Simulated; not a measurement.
# CaZnF4: a trial structure relaxed, part 2 of 3

Where does CaZnF4 go from the start given, RbAlF4 type (P4/mmm, No. 123)?

DFT PBEsol, scalar-relativistic, plane waves, PAW.

### Step 3. Rough relaxation on the coarse mesh (candidate A)

input.yaml reads:

```yaml
crystal:
  lattice:
    - [3.5167069909, 0.0, 0.0]
    - [0.0, 3.5167069909, 0.0]
    - [0.0, 0.0, 6.0615278946]
  atoms:
    - { symbol: Ca, position: [0.0, 0.0, 0.0] }
    - { symbol: Zn, position: [0.5, 0.5, 0.5] }
    - { symbol: F, position: [0.5, 0.0, 0.0] }
    - { symbol: F, position: [0.0, 0.5, 0.0] }
    - { symbol: F, position: [0.0, 0.0, 0.277] }
    - { symbol: F, position: [0.0, 0.0, 0.723] }
basis:
  ecutwfc: 420
kpoints:
  mp_grid: { grid: [6, 6, 4] }
hamiltonian:
  xc: pbesol
scf:
  occupations: { method: gaussian, width: 0.1 }
  lower_state_search: "off"
output:
  forces: true
  stress: true
  eigenvalues: true
relax:
  adjacent_minimum: "off"
  f_tol: 0.04
  max_steps: 70
  cell: { stress_tol: 0.4 }
```

The run is started by

```
> dft run input.yaml --threads 1 --pin off --max-ram 2560MiB --backend cpu --events-out ev --progress --plain --runs-dir out
```

The program printed:

```text
Warning: RAYON_NUM_THREADS=1 ignored (pool sized by the plan → 1); use --threads N
Engine: dft, x86_64-unknown-linux-gnu
Pseudopotentials: kind: paw
Pseudopotential: Ca, paw, valence charge 10, recommended cutoff 420 eV (normal), Ca.paw
Pseudopotential: Zn, paw, valence charge 12, recommended cutoff 420 eV (normal), Zn.paw
Pseudopotential: F, paw, valence charge 7, recommended cutoff 420 eV (normal), F.paw
Functional definition: PBEsol
  exchange = pbesol_x
  correlation = pbesol_c
Crystal: 6 atoms, lattice volume = 74.964 Å³
Basis set: ecut = 420 eV, 1473 PW (Γ), exchange–correlation on 48×48×90 points (8 copies of the dense FFT grid, shifted against one another)
Bands: 31, of which v1, the nominal top of the filled ones, is band 25 counted from 1 (24 counted from 0)
Symmetry: 16 space group operations
Space group: P4/mmm (ITA 123), of the structure as read, at distance tolerance 4.2e-5 Å
k-points: 30 of 144
Non-local potential: Ca, projectors of the file, l = 0: 3, l = 1: 2, l = 2: 2
Non-local potential: Zn, projectors of the file, l = 0: 2, l = 1: 2, l = 2: 3, l = 3: 1
Non-local potential: F, projectors of the file, l = 0: 2, l = 1: 2, l = 2: 1
PAW form: soft (Blöchl's): semilocal exchange-correlation on the pseudo side does not see the compensation charge
PAW frozen core: Ca, regenerated for the run's functional, and the local potential with it (the file was generated under x = pbe(κ = 0.804, μ = 0.2195149727645171), c = pbe(β = 0.06672455060314922))
PAW frozen core: Zn, regenerated for the run's functional, and the local potential with it (the file was generated under x = pbe(κ = 0.804, μ = 0.2195149727645171), c = pbe(β = 0.06672455060314922))
PAW frozen core: F, regenerated for the run's functional, and the local potential with it (the file was generated under x = pbe(κ = 0.804, μ = 0.2195149727645171), c = pbe(β = 0.06672455060314922))
PAW one-centre angular grid: Ca, 110 points (default); XC on 64 Gauss nodes
PAW one-centre angular grid: Zn, 590 points (default); XC on 64 Gauss nodes
PAW one-centre angular grid: F, 110 points (default); XC on 64 Gauss nodes
Initial density: superposition of atomic densities (neutral atoms: chi_scale 0, normalization atom), corrected by the library's trained network
Initial wavefunctions: pseudopotential atomic-orbital guess
Functional: x = pbesol(κ = 0.804, μ = 0.12345679012345678), c = pbesol(β = 0.046)
SCF iter   1: F=—  HF=-8266.995538 eV  |F-HF|=—  |Δ(HF+E_count)|=         —  Δρ=2.17e-2  dr2=1.40e-1  ethr=1.77e-3  ⟨swp⟩=7.4  Hψ=4437  notcnv=0  defer=18
preconditioner: auto → LDOS  [metal: Δε(μ)=0.045 eV  Ē_g=15.457 eV  σ=0.100 eV  W_gap=0.25  n_scr=20 (ndim 8)  ℏωp=29.7 eV  f_vac=0.084  D(μ)=5.70/eV (n_scr^D=58)  β→1.0]
SCF iter   2: F=—  HF=-8266.973861 eV  |F-HF|=—  |Δ(HF+E_count)|=   2.17e-2  Δρ=8.72e-3  dr2=5.98e-2  ethr=2.80e-4  ⟨swp⟩=2.3  Hψ=1760  notcnv=0  defer=30
SCF iter   3: F=—  HF=-8266.970648 eV  |F-HF|=—  |Δ(HF+E_count)|=   3.21e-3  Δρ=5.43e-3  dr2=1.45e-2  ethr=1.20e-4  ⟨swp⟩=2.0  Hψ=1003  notcnv=0  defer=30
SCF iter   4: F=—  HF=-8266.974050 eV  |F-HF|=—  |Δ(HF+E_count)|=   3.40e-3  Δρ=4.39e-3  dr2=1.20e-2  ethr=2.89e-5  ⟨swp⟩=2.0  Hψ=1443  notcnv=0  defer=30
SCF iter   5: F=—  HF=-8266.972123 eV  |F-HF|=—  |Δ(HF+E_count)|=   1.93e-3  Δρ=2.28e-3  dr2=3.48e-3  ethr=2.41e-5  ⟨swp⟩=2.0  Hψ=1501  notcnv=0  defer=30
SCF iter   6: F=—  HF=-8266.971224 eV  |F-HF|=—  |Δ(HF+E_count)|=   8.99e-4  Δρ=1.01e-3  dr2=1.15e-3  ethr=6.96e-6  ⟨swp⟩=2.0  Hψ=1050  notcnv=0  defer=30
SCF iter   7: F=—  HF=-8266.970948 eV  |F-HF|=—  |Δ(HF+E_count)|=   2.76e-4  Δρ=6.74e-4  dr2=2.57e-4  ethr=2.29e-6  ⟨swp⟩=2.2  Hψ=1419  notcnv=0  defer=30
SCF iter   8: F=—  HF=-8266.970884 eV  |F-HF|=—  |Δ(HF+E_count)|=   6.38e-5  Δρ=3.35e-4  dr2=6.23e-5  ethr=5.14e-7  ⟨swp⟩=2.2  Hψ=1369  notcnv=0  defer=30
SCF iter   9: F=—  HF=-8266.972174 eV  |F-HF|=—  |Δ(HF+E_count)|=   1.29e-3  Δρ=2.18e-4  dr2=3.33e-5  ethr=1.25e-7  ⟨swp⟩=2.0  Hψ=1629  notcnv=0  defer=30
SCF iter  10: F=—  HF=-8266.972174 eV  |F-HF|=—  |Δ(HF+E_count)|=   6.03e-7  Δρ=2.90e-5  dr2=4.75e-7  ethr=6.66e-8  ⟨swp⟩=1.0  Hψ=900  notcnv=0  defer=30
SCF iter  11: F=-8266.972174 eV  HF=-8266.972174 eV  |F-HF|=3.95e-8  |Δ(HF+E_count)|=   9.13e-8  Δρ=9.71e-6  dr2=6.11e-8  ethr=2.00e-10  ⟨swp⟩=7.9  Hψ=4344  notcnv=0
SCF 1 converged in 11 iterations: F = -8266.972174 eV  dr2 = 6.11e-8
relax step   1: F+E_penalty+E_count = -8266.97217364 eV  Δ(F+E_penalty+E_count) = +0.000e0 eV  max|allowed force component| = 1.437e1 eV/Å  Δτ_max = 0.0000 Å  P = +71.715 GPa  Ω = 74.964 Å³  (11 SCF iters, dr2 threshold 1.00e-7 eV, accepted)
Crystal: 6 atoms, lattice volume = 84.034 Å³
Basis set: ecut = 420 eV, 1669 PW (Γ), exchange–correlation on 48×48×90 points (8 copies of the dense FFT grid, shifted against one another)
Initial density: handed on by an earlier stage of this run
Initial wavefunctions: those handed on with the density
iter 1 solved again at ethr=2.58e-3 eV; its pass at ethr=3.10e-3 eV (dr2=1.29e0 eV) is discarded
SCF iter   1: F=—  HF=-8272.860001 eV  |F-HF|=—  |Δ(HF+E_count)|=         —  Δρ=2.85e-2  dr2=1.29e0  ethr=2.58e-3  ⟨swp⟩=1.2  Hψ=5454  notcnv=0
preconditioner: auto → LDOS  [insulator: Δε(μ)=0.183 eV  Ē_g=14.986 eV  σ=0.100 eV  W_gap=0.78  n_scr=20 (ndim 8)  ℏωp=28.1 eV  f_vac=0.129  D(μ)=2.52/eV (n_scr^D=16)  ε∞_Penn≈4.5  β→1.0]
SCF iter   2: F=—  HF=-8272.861664 eV  |F-HF|=—  |Δ(HF+E_count)|=   1.66e-3  Δρ=2.91e-2  dr2=1.21e0  ethr=2.58e-3  ⟨swp⟩=3.3  Hψ=1893  notcnv=0  defer=6
SCF iter   3: F=—  HF=-8272.658396 eV  |F-HF|=—  |Δ(HF+E_count)|=   2.03e-1  Δρ=9.75e-3  dr2=7.96e-2  ethr=2.43e-3  ⟨swp⟩=2.7  Hψ=1858  notcnv=0  defer=32
SCF iter   4: F=—  HF=-8272.653248 eV  |F-HF|=—  |Δ(HF+E_count)|=   5.15e-3  Δρ=3.11e-3  dr2=3.56e-3  ethr=1.59e-4  ⟨swp⟩=2.0  Hψ=1806  notcnv=0  defer=33
SCF iter   5: F=—  HF=-8272.652987 eV  |F-HF|=—  |Δ(HF+E_count)|=   2.61e-4  Δρ=5.96e-4  dr2=5.08e-4  ethr=7.12e-6  ⟨swp⟩=2.0  Hψ=1413  notcnv=0  defer=33
SCF iter   6: F=—  HF=-8272.654275 eV  |F-HF|=—  |Δ(HF+E_count)|=   1.29e-3  Δρ=3.79e-4  dr2=7.57e-5  ethr=1.02e-6  ⟨swp⟩=2.7  Hψ=1610  notcnv=0  defer=33
SCF iter   7: F=—  HF=-8272.654279 eV  |F-HF|=—  |Δ(HF+E_count)|=   4.04e-6  Δρ=1.42e-4  dr2=1.17e-5  ethr=1.51e-7  ⟨swp⟩=2.2  Hψ=1299  notcnv=0  defer=32
SCF iter   8: F=—  HF=-8272.654277 eV  |F-HF|=—  |Δ(HF+E_count)|=   2.50e-6  Δρ=7.79e-5  dr2=3.48e-6  ethr=2.34e-8  ⟨swp⟩=2.0  Hψ=1603  notcnv=0  defer=32
SCF iter   9: F=-8272.654276 eV  HF=-8272.654276 eV  |F-HF|=1.34e-7  |Δ(HF+E_count)|=   3.40e-7  Δρ=1.20e-5  dr2=1.64e-7  ethr=1.20e-9  ⟨swp⟩=8.8  Hψ=4834  notcnv=0
SCF 2 converged in 9 iterations: F = -8272.654276 eV  dr2 = 1.64e-7
relax step   2: F+E_penalty+E_count = -8272.65427631 eV  Δ(F+E_penalty+E_count) = -5.682e0 eV  max|allowed force component| = 6.539e0 eV/Å  Δτ_max = 0.1500 Å  P = +32.880 GPa  Ω = 84.034 Å³  energy of the carried Pulay correction = -3.450e-2 eV  (9 SCF iters, dr2 threshold 6.00e-7 eV, accepted)
Crystal: 6 atoms, lattice volume = 94.516 Å³
Basis set: ecut = 420 eV, 1861 PW (Γ), exchange–correlation on 48×48×90 points (8 copies of the dense FFT grid, shifted against one another)
iter 1 solved again at ethr=1.96e-3 eV; its pass at ethr=3.10e-3 eV (dr2=9.80e-1 eV) is discarded
SCF iter   1: F=—  HF=-8274.945775 eV  |F-HF|=—  |Δ(HF+E_count)|=         —  Δρ=3.28e-2  dr2=9.80e-1  ethr=1.96e-3  ⟨swp⟩=1.4  Hψ=5359  notcnv=0
preconditioner: auto → LDOS  [metal: Δε(μ)=0.016 eV  Ē_g=14.428 eV  σ=0.100 eV  W_gap=0.09  n_scr=20 (ndim 8)  ℏωp=26.5 eV  f_vac=0.174  D(μ)=4.58/eV (n_scr^D=36)  β→1.0]
SCF iter   2: F=—  HF=-8274.842095 eV  |F-HF|=—  |Δ(HF+E_count)|=   1.04e-1  Δρ=2.54e-2  dr2=5.65e-1  ethr=1.96e-3  ⟨swp⟩=3.0  Hψ=1673  notcnv=0
SCF iter   3: F=—  HF=-8274.839481 eV  |F-HF|=—  |Δ(HF+E_count)|=   2.61e-3  Δρ=1.05e-2  dr2=9.44e-2  ethr=1.13e-3  ⟨swp⟩=2.6  Hψ=1848  notcnv=0  defer=36
SCF iter   4: F=—  HF=-8274.821624 eV  |F-HF|=—  |Δ(HF+E_count)|=   1.79e-2  Δρ=3.91e-3  dr2=1.53e-2  ethr=1.89e-4  ⟨swp⟩=2.0  Hψ=1412  notcnv=0  defer=37
SCF iter   5: F=—  HF=-8274.819851 eV  |F-HF|=—  |Δ(HF+E_count)|=   1.77e-3  Δρ=5.92e-3  dr2=2.57e-2  ethr=3.05e-5  ⟨swp⟩=2.1  Hψ=1408  notcnv=0  defer=37
SCF iter   6: F=—  HF=-8274.818238 eV  |F-HF|=—  |Δ(HF+E_count)|=   1.61e-3  Δρ=2.40e-3  dr2=3.84e-3  ethr=3.05e-5  ⟨swp⟩=1.0  Hψ=884  notcnv=0  defer=37
SCF iter   7: F=—  HF=-8274.817378 eV  |F-HF|=—  |Δ(HF+E_count)|=   8.60e-4  Δρ=1.29e-3  dr2=1.85e-3  ethr=7.69e-6  ⟨swp⟩=2.2  Hψ=1442  notcnv=0  defer=37
SCF iter   8: F=—  HF=-8274.817173 eV  |F-HF|=—  |Δ(HF+E_count)|=   2.05e-4  Δρ=5.12e-4  dr2=1.90e-4  ethr=3.69e-6  ⟨swp⟩=1.0  Hψ=885  notcnv=0  defer=37
SCF iter   9: F=—  HF=-8274.820224 eV  |F-HF|=—  |Δ(HF+E_count)|=   3.05e-3  Δρ=2.37e-4  dr2=3.88e-5  ethr=3.81e-7  ⟨swp⟩=2.0  Hψ=1443  notcnv=0  defer=37
SCF iter  10: F=—  HF=-8274.820222 eV  |F-HF|=—  |Δ(HF+E_count)|=   2.66e-6  Δρ=2.01e-4  dr2=3.48e-5  ethr=7.75e-8  ⟨swp⟩=2.0  Hψ=1613  notcnv=0  defer=37
SCF iter  11: F=-8274.820220 eV  HF=-8274.820220 eV  |F-HF|=1.97e-7  |Δ(HF+E_count)|=   1.66e-6  Δρ=1.55e-5  dr2=1.94e-7  ethr=1.20e-9  ⟨swp⟩=9.2  Hψ=4686  notcnv=0
the search or the solves at the SCF's close seem to have found levels that the self-consistency loop had missed (the run counts 2). By its estimate they hold under 1e-12 electrons; where the run keeps them, the occupations were computed again with them
SCF 3 converged in 11 iterations: F = -8274.820220 eV  dr2 = 1.94e-7
relax step   3: F+E_penalty+E_count = -8274.82021973 eV  Δ(F+E_penalty+E_count) = -2.166e0 eV  max|allowed force component| = 2.172e0 eV/Å  Δτ_max = 0.1100 Å  P = +9.628 GPa  Ω = 94.516 Å³  energy of the carried Pulay correction = -6.980e-2 eV  (11 SCF iters, dr2 threshold 6.00e-7 eV, accepted)
[... from here on, the SCF cycles and remarks between the steps are left out ...]
relax step   4: F+E_penalty+E_count = -8275.13504394 eV  Δ(F+E_penalty+E_count) = -3.148e-1 eV  max|allowed force component| = 8.385e-1 eV/Å  Δτ_max = 0.0448 Å  P = +1.380 GPa  Ω = 100.052 Å³  energy of the carried Pulay correction = -8.677e-2 eV  (11 SCF iters, dr2 threshold 6.00e-7 eV, accepted)
relax step   5: F+E_penalty+E_count = -8275.17802640 eV  Δ(F+E_penalty+E_count) = -4.298e-2 eV  max|allowed force component| = 1.688e-1 eV/Å  Δτ_max = 0.0334 Å  P = +0.125 GPa  Ω = 100.864 Å³  energy of the carried Pulay correction = -8.917e-2 eV  (9 SCF iters, dr2 threshold 6.00e-7 eV, accepted)
relax step   6: F+E_penalty+E_count = -8275.18643619 eV  Δ(F+E_penalty+E_count) = -8.410e-3 eV  max|allowed force component| = 4.190e-2 eV/Å  Δτ_max = 0.0030 Å  P = -0.422 GPa  Ω = 101.464 Å³  energy of the carried Pulay correction = -9.093e-2 eV  (10 SCF iters, dr2 threshold 6.00e-7 eV, accepted)
relax step   7: F+E_penalty+E_count = -8275.18899473 eV  Δ(F+E_penalty+E_count) = -2.559e-3 eV  max|allowed force component| = 2.534e-4 eV/Å  Δτ_max = 0.0010 Å  P = +0.050 GPa  Ω = 101.145 Å³  energy of the carried Pulay correction = -8.999e-2 eV  (8 SCF iters, dr2 threshold 6.00e-7 eV, accepted)
relax step   8: F+E_penalty+E_count = -8275.77972721 eV  Δ(F+E_penalty+E_count) = -5.907e-1 eV  max|allowed force component| = 1.207e-2 eV/Å  Δτ_max = 0.0000 Å  P = +7.788 GPa  Ω = 101.145 Å³  stress off target by 8.30e0 GPa  SCF on the basis re-selected at this cell (its energy is not comparable with the rows above)  (10 SCF iters)
relax step   9: F+E_penalty+E_count = -8275.99584677 eV  Δ(F+E_penalty+E_count) = -2.161e-1 eV  max|allowed force component| = 2.372e-2 eV/Å  Δτ_max = 0.0033 Å  P = +3.338 GPa  Ω = 108.500 Å³  energy of the carried Pulay correction = -3.224e-2 eV  (12 SCF iters, dr2 threshold 6.00e-7 eV, accepted)
relax step  10: F+E_penalty+E_count = -8276.02431005 eV  Δ(F+E_penalty+E_count) = -2.846e-2 eV  max|allowed force component| = 2.868e-2 eV/Å  Δτ_max = 0.0060 Å  P = +0.246 GPa  Ω = 114.790 Å³  energy of the carried Pulay correction = -7.532e-2 eV  (12 SCF iters, dr2 threshold 6.00e-7 eV, accepted)
relax step  11: F+E_penalty+E_count = -8276.11613352 eV  Δ(F+E_penalty+E_count) = -9.182e-2 eV  max|allowed force component| = 2.742e-2 eV/Å  Δτ_max = 0.0000 Å  P = +0.922 GPa  Ω = 114.790 Å³  stress off target by 9.39e-1 GPa  SCF on the basis re-selected at this cell (its energy is not comparable with the rows above)  (9 SCF iters)
relax step  12: F+E_penalty+E_count = -8276.11729305 eV  Δ(F+E_penalty+E_count) = -1.160e-3 eV  max|allowed force component| = 1.058e-2 eV/Å  Δτ_max = 0.0046 Å  P = +0.220 GPa  Ω = 116.850 Å³  energy of the carried Pulay correction = -6.393e-3 eV  (7 SCF iters, dr2 threshold 6.00e-7 eV, accepted)
iter 1 solved again at ethr=2.60e-7 eV; its pass at ethr=3.10e-3 eV (dr2=1.30e-4 eV) is discarded
SCF iter   1: F=—  HF=-8276.122825 eV  |F-HF|=—  |Δ(HF+E_count)|=         —  Δρ=2.79e-4  dr2=1.70e-5  ethr=2.60e-7  ⟨swp⟩=3.0  Hψ=6469  notcnv=0
preconditioner: auto → LDOS  [metal: Δε(μ)=0.061 eV  Ē_g=13.759 eV  σ=0.100 eV  W_gap=0.33  n_scr=28 (ndim 8)  ℏωp=23.8 eV  f_vac=0.212  D(μ)=7.27/eV (n_scr^D=66)  β→1.0]
SCF iter   2: F=—  HF=-8276.123869 eV  |F-HF|=—  |Δ(HF+E_count)|=   1.04e-3  Δρ=1.60e-4  dr2=1.87e-5  ethr=3.40e-8  ⟨swp⟩=2.0  Hψ=1692  notcnv=0
SCF iter   3: F=—  HF=-8276.123863 eV  |F-HF|=—  |Δ(HF+E_count)|=   5.30e-6  Δρ=2.94e-5  dr2=4.66e-7  ethr=3.40e-8  ⟨swp⟩=2.6  Hψ=1563  notcnv=0
SCF iter   4: F=—  HF=-8276.123868 eV  |F-HF|=—  |Δ(HF+E_count)|=   4.99e-6  Δρ=2.27e-5  dr2=4.94e-7  ethr=9.32e-10  ⟨swp⟩=2.0  Hψ=1314  notcnv=0
SCF iter   5: F=—  HF=-8276.123869 eV  |F-HF|=—  |Δ(HF+E_count)|=   2.43e-7  Δρ=9.83e-6  dr2=1.03e-7  ethr=9.32e-10  ⟨swp⟩=2.0  Hψ=1134  notcnv=0
SCF iter   6: F=—  HF=-8276.123869 eV  |F-HF|=—  |Δ(HF+E_count)|=   1.36e-8  Δρ=2.78e-6  dr2=7.21e-9  ethr=2.06e-10  ⟨swp⟩=1.0  Hψ=930  notcnv=0
SCF iter   7: F=-8276.123869 eV  HF=-8276.123869 eV  |F-HF|=2.22e-10  |Δ(HF+E_count)|=   6.43e-9  Δρ=9.60e-7  dr2=3.81e-10  ethr=7.68e-12  ⟨swp⟩=4.1  Hψ=2726  notcnv=0
SCF 13 converged in 7 iterations: F = -8276.123869 eV  dr2 = 3.81e-10
relax step  13: F+E_penalty+E_count = -8276.12386865 eV  Δ(F+E_penalty+E_count) = -6.576e-3 eV  max|allowed force component| = 1.052e-2 eV/Å  Δτ_max = 0.0000 Å  P = +0.251 GPa  Ω = 116.850 Å³  stress off target by 3.39e-1 GPa  SCF on the basis re-selected at this cell (its energy is not comparable with the rows above)  (7 SCF iters)
basis re-selected at this cell: Δ(F+E_penalty+E_count) = -6.576e-3 eV, ΔP = +0.031 GPa vs the last step (what re-selecting the basis moved, of the pressure what is left beyond the Pulay correction that the steps carried, after the strain that the cell walked since its last selection, with what the two solves' SCF thresholds leave and, on support functions, any second-order correction that the steps lacked; it is no measure of the basis error at this ecutwfc). This SCF's stress stands 3.39e-1 GPa from its target on what of the cell is left free (relax.cell.stress_tol is 4.00e-1 GPa) and its largest allowed force component is 1.05e-2 eV/Å (relax.f_tol is 4.00e-2 eV/Å): within both
SCF converged after 7 iterations
Free energy (F): -8276.123869 eV
Harris-Foulkes:  -8276.123869 eV  (|F-HF|=2.22e-10)
Internal energy: -8276.087506 eV  (E = F + TS)
E sigma→0 (E₀):  -8276.105687 eV
Entropy (-TS):   -0.036363 eV (-6.060 meV/atom)
Fermi energy:    -0.176738 eV
--- Per-component energies (eV) ---
  E_band       = -418.474408
  E_kinetic    = 1228.250320
  E_local      = -5677.014462  (includes V_loc(G=0)·N_el)
  E_nonlocal   = 984.384430
  E_hartree    = 2201.600457
  E_xc         = -579.433415
  E_vxc        = -619.609800  (∫ρ·V_xc dr)
  E_paw        = -3409.845134  (= ΣΔE_a)
  E_vpaw       = -737.693270  (= ΣTr[D̂ρ^β])
  E_aug_tail   = 0.007791  (compensation charges beyond the density's cutoff)
  E_ewald      = -3025.123411
  E_core_change = 1.085920  (= ΣΔE_core)
  E_smearing   = -0.036363  (= −TS)
  E_closure    = 0.000000  (closes the sum)
  Σ components = -8276.123869   (vs F -8276.123869, Δ=0.00e0)
--- Forces (eV/Å), atoms counted from 1 ---
  atom   1  Ca     0.00000000    -0.00000000     0.00000000
  atom   2  Zn     0.00000000     0.00000000     0.00000000
  atom   3  F     -0.00000000     0.00000000     0.00000000
  atom   4  F      0.00000000     0.00000000     0.00000000
  atom   5  F      0.00000000     0.00000000    -0.01052145
  atom   6  F      0.00000000     0.00000000     0.01052145
  max |Σ_I F_I| component: 4.73e-30 eV/Å
--- Stress (GPa, compression-positive) ---
        0.206932       0.000000       0.000000
        0.000000       0.206932       0.000000
        0.000000       0.000000       0.339040
  P = ⅓ Tr σ = 0.2510 GPa (2.510 kbar)
--- Band table (eV; the first three rows and the last of 30) ---
  k-point 0: bands = ["-34.6112", "-19.9855", "-19.7431", "-19.5288", "-19.4999", "-16.0789", "-16.0789", "-15.6375", "-6.6698", "-6.6573", "-6.6436", "-6.6436", "-6.6034", "-2.6279", "-1.6252", "-1.6252", "-1.2363", "-1.1653", "-1.1653", "-0.9744", "-0.8449", "-0.8449", "-0.7182", "-0.2219", "-0.2219", "-0.1975", "5.0931", "7.8467", "7.8467", "8.5660", "9.8327"]
  k-point 1: bands = ["-34.6112", "-20.0541", "-19.6659", "-19.5257", "-19.5000", "-16.0789", "-16.0789", "-15.6562", "-6.6696", "-6.6573", "-6.6436", "-6.6436", "-6.6034", "-2.5091", "-1.6335", "-1.6335", "-1.4032", "-1.1704", "-1.1704", "-0.8300", "-0.8300", "-0.7898", "-0.7193", "-0.3103", "-0.2203", "-0.2203", "4.7961", "7.8406", "7.8406", "9.3113", "9.8409"]
  k-point 2: bands = ["-34.6111", "-20.1018", "-19.6125", "-19.5193", "-19.4999", "-16.0789", "-16.0789", "-15.6751", "-6.6694", "-6.6573", "-6.6435", "-6.6435", "-6.6034", "-2.3725", "-1.6415", "-1.6415", "-1.4946", "-1.1749", "-1.1749", "-0.8156", "-0.8156", "-0.7435", "-0.7192", "-0.3733", "-0.2186", "-0.2186", "4.5433", "7.8346", "7.8346", "9.8492", "9.8492"]
  k-point 29: bands = ["-34.5694", "-20.3401", "-20.3401", "-20.0813", "-19.5889", "-15.6469", "-14.5613", "-14.5613", "-6.6579", "-6.6579", "-6.6471", "-6.6250", "-6.6002", "-2.1984", "-2.1984", "-2.0914", "-2.0865", "-2.0716", "-1.9449", "-1.2670", "-1.2670", "-0.8710", "-0.8710", "-0.7048", "-0.1081", "-0.0532", "5.4486", "5.4486", "6.1357", "10.6806", "10.6806"]
--- Relaxed structure (10 steps of the walk, 10 accepted, 3 SCFs on fresh bases) ---
  F+E_penalty+E_count = -8276.12386865 eV   max|allowed force component| = 1.052e-2 eV/Å   (the final SCF, on the basis selected at the relaxed cell)
  cell:  # Å, volume = 116.8505 Å³
    - [4.1012316656893555, -3.6944773971026066e-33, 0.0]
    - [-1.124406164335576e-33, 4.1012316656893555, 0.0]
    - [0.0, 0.0, 6.947073617533725]
  atoms:
    - { symbol: Ca, position: [2.5089107188978403e-34, 4.864596670474637e-36, -3.8158112523020484e-19] }
    - { symbol: Zn, position: [0.5, 0.5, 0.5] }
    - { symbol: F, position: [0.5, -2.3440537048429993e-35, -3.8158112523020484e-19] }
    - { symbol: F, position: [-1.7460581731365377e-33, 0.5, -3.8158112523020484e-19] }
    - { symbol: F, position: [4.076991060207778e-34, 4.623929496671952e-36, 0.33117504751560706] }
    - { symbol: F, position: [3.0084288085238574e-34, 4.222817540334144e-36, 0.6688249524843927] }
```

Run time: 62 s. Hardware: 1 thread of Intel Xeon Platinum 8375C at 2.90GHz (Ice Lake), shared host; peak memory 0.48 GiB.

The steps of the relaxation:

| step | E - E(step 1) (eV/cell) | largest force component (eV/Å) | pressure (GPa) | volume (Å³) |
| --- | --- | --- | --- | --- |
| 1 | 0.0000 | 14.3652 | 71.72 | 74.96 |
| 2 | -5.6821 | 6.5394 | 32.88 | 84.03 |
| 3 | -7.8480 | 2.1718 | 9.63 | 94.52 |
| 4 | -8.1629 | 0.8385 | 1.38 | 100.05 |
| 5 | -8.2059 | 0.1688 | 0.12 | 100.86 |
| 6 | -8.2143 | 0.0419 | -0.42 | 101.46 |
| 7 | -8.2168 | 0.0003 | 0.05 | 101.14 |
| 8 | -8.8076 | 0.0121 | 7.79 | 101.14 |
| 9 | -9.0237 | 0.0237 | 3.34 | 108.50 |
| 10 | -9.0521 | 0.0287 | 0.25 | 114.79 |
| 11 | -9.1440 | 0.0274 | 0.92 | 114.79 |
| 12 | -9.1451 | 0.0106 | 0.22 | 116.85 |
| 13 | -9.1517 | 0.0105 | 0.25 | 116.85 |

Step 1 is the start. Steps 8, 11, 13 each repeat the geometry before them on a plane-wave basis chosen anew, so the energy can jump there without any move.

|  | before | after | change |
| --- | --- | --- | --- |
| a (Å) | 3.517 | 4.101 | +16.6 % |
| b (Å) | 3.517 | 4.101 | +16.6 % |
| c (Å) | 6.062 | 6.947 | +14.6 % |
| volume (Å³/atom) | 12.49 | 19.48 | +55.9 % |
| shortest distance (Å) | 1.679 | 2.051 | +22.1 % |
| space group (0.01 Å) | P4/mmm | P4/mmm | same |

The run keeps the 16 symmetry operations of the start, so it could not have lowered the symmetry.

(Continued in part 3 of 3.)
